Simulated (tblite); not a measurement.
# One shape, several levels: doublet CH7B2N+

Aim: a comparison of 3 runs (GFN1-xTB, IPEA1-xTB, GFN2-xTB) of doublet CH7B2N+. 

The calculation is run with tblite 0.8.0.

13 further runs of the same task are left out: 13 set aside as unsound or not needed.

## 1. The molecule

CH7B2N+ has 11 atoms, charge +1, and is taken as a doublet. As SMILES of the parent species, `BCBN`. The shape is that of a GFN2-xTB optimisation. This is one conformer, not always the lowest. That shape belongs to the parent species and isn't relaxed for this state.

Bond lengths: B1–C2 1.556 Å, C2–B3 1.600 Å, B3–N4 1.381 Å, B1–H5 1.173 Å, B1–H6 1.171 Å, C2–H7 1.090 Å, C2–H8 1.089 Å, B3–H9 1.173 Å, N4–H10 1.006 Å, N4–H11 1.007 Å. Some angles: B1–C2–B3 106.2°, C2–B3–N4 119.5°, B1–C2–H7 112.5°, B1–C2–H8 112.3°, B3–C2–H7 108.9°, B3–C2–H8 108.1°, C2–B1–H5 120.4°, C2–B1–H6 120.7°, C2–B3–H9 121.8°, N4–B3–H9 118.7°.

## 2. Energy and forces at GFN1-xTB (run 1)

The input, molecule.xyz:

```xyz
11

B     -0.986300     1.378010     0.042590
C     -0.467270     0.135850     0.822510
B      0.065720    -0.893550    -0.280740
N      1.406740    -0.902720    -0.611240
H     -0.265070     2.270700    -0.200250
H     -2.090260     1.422340    -0.345450
H      0.349340     0.380520     1.501010
H     -1.256640    -0.354560     1.389970
H     -0.652660    -1.646170    -0.821720
H      1.818100    -1.516570    -1.294130
H      2.078300    -0.273840    -0.202560
```

The input, xtb_job.py:

```python
import json
import numpy as np
from ase.io import read
from tblite.ase import TBLite
from ase.units import kJ, mol as mol_
from ase.units import Debye

mol = read("molecule.xyz")
start = mol.get_positions()

mol.calc = TBLite(method="GFN1-xTB", charge=1, multiplicity=2, accuracy=0.1)
print(f"Energy: {mol.get_potential_energy() / (kJ / mol_):.6f} kJ/mol")
print(f"Dipole: {np.linalg.norm(mol.get_dipole_moment()) / Debye:.4f} D")
for a, q in zip(mol, mol.get_charges()):
    print(f"{a.symbol}{a.index + 1} {q:+.4f}")
print("Forces (eV/angstrom):")
for a, F in zip(mol, mol.get_forces()):
    print(f"{a.symbol:<2} {F[0]:11.6f} {F[1]:11.6f} {F[2]:11.6f}")
json.dump(dict(energy=mol.get_potential_energy(), forces=mol.get_forces().tolist(), dipole=mol.get_dipole_moment().tolist(), charges=mol.get_charges().tolist(),
               symbols=mol.get_chemical_symbols(), start=start.tolist(), final=mol.positions.tolist()), open("results.json", "w"))
```

Started as:

```console
$ python xtb_job.py
```

Standard output:

```text
------------------------------------------------------------
  cycle        total energy    energy error   density error
------------------------------------------------------------
      1     -11.24596874795  -1.1413575E+01   5.9144771E-01
      2     -11.23475900181   1.1209746E-02   3.2999695E-01
      3     -11.25858792862  -2.3828927E-02   2.5928639E-01
      4     -11.33187242798  -7.3284499E-02   1.0544338E-01
      5     -11.32724452333   4.6279047E-03   8.2308119E-02
      6     -11.29960463673   2.7639887E-02   1.1740508E-01
      7     -11.34360899670  -4.4004360E-02   5.4878026E-02
      8     -11.35017529804  -6.5663013E-03   3.3760235E-02
      9     -11.34983920780   3.3609025E-04   3.6031255E-02
     10     -11.35000267027  -1.6346247E-04   3.4991864E-02
[... 8 lines of this table left out ...]
     19     -11.35260707567   2.1631354E-09   2.5529200E-05
     20     -11.35260707842  -2.7476581E-09   3.0786002E-06
     21     -11.35260707841   6.2776451E-12   3.4858992E-06
     22     -11.35260707846  -5.2683191E-11   3.8880067E-07
------------------------------------------------------------

 total:                                   0.016 sec
Energy: -29806.265783 kJ/mol
Dipole: 1.4329 D
B1 +0.3203
C2 -0.1636
B3 +0.3459
N4 -0.3624
H5 +0.0419
H6 +0.0237
H7 +0.1076
H8 +0.1177
H9 +0.0325
H10 +0.2754
H11 +0.2611
Forces (eV/angstrom):
B    -0.102331   -0.683920    0.202193
C     0.069544   -0.220504   -0.338268
B     0.378653    0.402261    0.149810
N     0.212912    0.120120   -0.043174
H     0.228693    0.316593    0.093065
H    -0.330501    0.103330   -0.196045
H     0.136304   -0.142682    0.080853
H    -0.265849    0.274449    0.209896
H    -0.450530   -0.063477   -0.114628
H     0.052052   -0.297216    0.126980
H     0.071053    0.191045   -0.170681
```

Run time: 1.6 s. Hardware: 1 thread of Intel Xeon at 2.50GHz (Skylake/Cascade Lake), shared host; peak memory 0.09 GiB.

## 3. Energy and gradient at IPEA1-xTB (run 2)

The input, calc.py:

```python
import json
import numpy as np
from ase import Atoms
from ase.units import Bohr
from tblite.ase import TBLite
from ase.units import kJ, mol as mol_
from ase.units import Debye

mol = Atoms(["B", "C", "B", "N", "H", "H", "H", "H", "H", "H", "H"], positions=Bohr * np.array([
    [-1.863837, 2.604061, 0.080483],
    [-0.883012, 0.256719, 1.554319],
    [0.124193, -1.688565, -0.530522],
    [2.658353, -1.705894, -1.155076],
    [-0.500910, 4.291001, -0.378418],
    [-3.950019, 2.687833, -0.652806],
    [0.660157, 0.719079, 2.836498],
    [-2.374705, -0.670021, 2.626663],
    [-1.233349, -3.110810, -1.552826],
    [3.435711, -2.865902, -2.445551],
    [3.927418, -0.517483, -0.382783],
]))
start = mol.get_positions()

mol.calc = TBLite(
    method="IPEA1-xTB",
    charge=1,
    multiplicity=2,
    accuracy=0.1,
    spin_polarization=1.0,
)
print(f"E: {mol.get_potential_energy() / (kJ / mol_):.6f} kJ/mol")
print(f"Dipole: {np.linalg.norm(mol.get_dipole_moment()) / Debye:.4f} D")
for a, q in zip(mol, mol.get_charges()):
    print(f"{a.symbol}{a.index + 1} {q:+.4f}")
print("Forces (eV/angstrom):")
for a, F in zip(mol, mol.get_forces()):
    print(f"{a.symbol:<2} {F[0]:11.6f} {F[1]:11.6f} {F[2]:11.6f}")
json.dump(dict(energy=mol.get_potential_energy(), forces=mol.get_forces().tolist(), dipole=mol.get_dipole_moment().tolist(), charges=mol.get_charges().tolist(),
               symbols=mol.get_chemical_symbols(), start=start.tolist(), final=mol.positions.tolist()), open("results.json", "w"))
```

Started as:

```console
$ python calc.py
```

Standard output:

```text
------------------------------------------------------------
  cycle        total energy    energy error   density error
------------------------------------------------------------
      1     -12.53721220302  -1.2792613E+01   3.9980473E-01
      2     -12.60014195413  -6.2929751E-02   2.5455492E-01
      3     -12.69407165551  -9.3929701E-02   1.8404844E-01
      4     -12.79413157397  -1.0005992E-01   4.1048025E-02
      5     -12.80265415802  -8.5225840E-03   2.4291439E-02
      6     -12.80364371812  -9.8956010E-04   1.2219061E-02
      7     -12.80268237321   9.6134491E-04   1.6546732E-02
      8     -12.80373462364  -1.0522504E-03   5.6040778E-03
      9     -12.80378980927  -5.5185628E-05   2.8175110E-03
     10     -12.80379075312  -9.4385289E-07   2.1919898E-03
     11     -12.80380158121  -1.0828090E-05   1.6499042E-03
     12     -12.80381392784  -1.2346635E-05   1.4108546E-04
     13     -12.80381399817  -7.0328021E-08   5.3551233E-05
     14     -12.80381399020   7.9730142E-09   5.8290280E-05
     15     -12.80381400572  -1.5519511E-08   1.9212327E-05
     16     -12.80381400638  -6.6457595E-10   1.3005366E-05
     17     -12.80381400710  -7.1971762E-10   3.7020704E-06
     18     -12.80381400716  -5.8490102E-11   1.1349349E-06
------------------------------------------------------------

 total:                                   0.032 sec
E: -33616.409050 kJ/mol
Dipole: 2.3364 D
B1 +0.0675
C2 -0.0192
B3 +0.0485
N4 -0.1850
H5 +0.0980
H6 +0.0696
H7 +0.1497
H8 +0.1611
H9 +0.0917
H10 +0.2616
H11 +0.2566
Forces (eV/angstrom):
B    -0.578142   -0.657488   -0.169732
C     0.423688   -0.053596   -0.018167
B     0.380650    0.326035   -0.403417
N    -0.457607    0.119391    0.141519
H     0.546586    0.433978    0.266485
H    -0.640340    0.065994   -0.301636
H     0.388470   -0.283456    0.431298
H    -0.717023    0.440097    0.600566
H    -0.637479   -0.241272   -0.200988
H     0.627205   -0.685492   -0.215323
H     0.663991    0.535809   -0.130604
```

Wall time 0.47 s (1 thread of Intel Xeon at 2.50GHz (Skylake/Cascade Lake), shared host).

## 4. Energy and forces at GFN2-xTB (run 3)

The input, xtb_job.py:

```python
"""GFN2-xTB energy and gradient"""
import json
import numpy as np
from tblite.interface import Calculator

symbols = ["B", "C", "B", "N", "H", "H", "H", "H", "H", "H", "H"]
numbers = np.array([5, 6, 5, 7, 1, 1, 1, 1, 1, 1, 1])
positions = np.array([
    [-0.986300, 1.378010, 0.042590],
    [-0.467270, 0.135850, 0.822510],
    [0.065720, -0.893550, -0.280740],
    [1.406740, -0.902720, -0.611240],
    [-0.265070, 2.270700, -0.200250],
    [-2.090260, 1.422340, -0.345450],
    [0.349340, 0.380520, 1.501010],
    [-1.256640, -0.354560, 1.389970],
    [-0.652660, -1.646170, -0.821720],
    [1.818100, -1.516570, -1.294130],
    [2.078300, -0.273840, -0.202560],
]) / 0.5291772

calc = Calculator("GFN2-xTB", numbers, positions, charge=1, uhf=1)
calc.set("verbosity", 0)
calc.set("accuracy", 0.1)
sp = calc.singlepoint()

print(f"Energy: {sp.get('energy'):.8f} Eh")
eps = np.atleast_2d(sp.get("orbital-energies")) * 27.211386
occ = np.atleast_2d(sp.get("orbital-occupations"))
filled = occ.sum(axis=0) if eps.shape[0] == 1 else occ[0]
homo = np.nonzero(filled > 0.5)[0].max()
print("  MO   occupation   energy/eV")
for i in range(max(0, homo - 4), min(eps.shape[1], homo + 5)):
    print(f"{i + 1:4d} {filled[i]:10.4f} {eps[0, i]:12.4f}")
mu = sp.get("dipole") * 2.541746
print(f"Dipole moment: {np.linalg.norm(mu):.4f} D, components " + " ".join(f"{c:.4f}" for c in mu))
q = sp.get("charges")
g = sp.get("gradient")
print("atom     charge      dE/dx        dE/dy        dE/dz   (Eh/bohr)")
for i, s in enumerate(symbols):
    print(f"{s:<2}{i + 1:<3} {q[i]:9.4f} {g[i, 0]:12.7f} {g[i, 1]:12.7f} {g[i, 2]:12.7f}")
print(f"gradient norm {np.linalg.norm(g):.6f} Eh/bohr")
out = {k: np.asarray(sp.get(k)).tolist() for k in ("energy", "gradient", "charges", "dipole", "orbital-energies", "orbital-occupations")}
out.update(symbols=symbols, positions=(positions * 0.529177210903).tolist())
json.dump(out, open("results.json", "w"))
```

Started as:

```console
$ python xtb_job.py
```

Standard output:

```text
Energy: -10.60494987 Eh
  MO   occupation   energy/eV
   7     2.0000     -17.8276
   8     2.0000     -17.5037
   9     2.0000     -16.9620
  10     1.8771     -16.7525
  11     1.1230     -16.6509
  12     0.0000     -12.7090
  13     0.0000     -10.4675
  14     0.0000      -3.4820
  15     0.0000      -1.1340
Dipole moment: 0.6403 D, components 0.6142 0.1410 0.1136
atom     charge      dE/dx        dE/dy        dE/dz   (Eh/bohr)
B 1      0.2349    0.0043971    0.0136722   -0.0059384
C 2     -0.1808    0.0053694   -0.0086798    0.0125940
B 3      0.2502   -0.0311230   -0.0035801    0.0041275
N 4     -0.2603    0.0207626    0.0016550   -0.0026120
H 5      0.0760    0.0014842   -0.0011764   -0.0030745
H 6      0.0544   -0.0010377   -0.0034524    0.0036603
H 7      0.1535   -0.0026929    0.0072775   -0.0020986
H 8      0.1539    0.0040182   -0.0054923   -0.0063624
H 9      0.0714    0.0046654   -0.0016114   -0.0022633
H 10     0.2241   -0.0027037    0.0038079    0.0000209
H 11     0.2228   -0.0031396   -0.0024203    0.0019465
gradient norm 0.046958 Eh/bohr
```

Run time: 0.78 s. Hardware: 1 thread of Intel Xeon at 2.50GHz (Skylake/Cascade Lake), shared host.

## 5. The series

```csv
run,level,spin polarization,energy (Eh),largest force (eV/Å),wall time
1,GFN1-xTB,–,-11.352607,0.720,1.6 s
2,IPEA1-xTB,1,-12.803814,1.034,0.47 s
3,GFN2-xTB,–,-10.604950,1.625,0.78 s
```

## 6. What came out

```
                                    quantity         value
                         run 3: total energy  -10.60495 Eh
run 3: HOMO energy (as the program lists it)     -16.65 eV
run 3: LUMO energy (as the program lists it)     -12.71 eV
             run 3: largest force on an atom    1.625 eV/Å
```

In words: Force-field and semi-empirical energies have zeros of their own, so their totals don't compare. All runs together took 2.9 s, the longest 1.6 s.
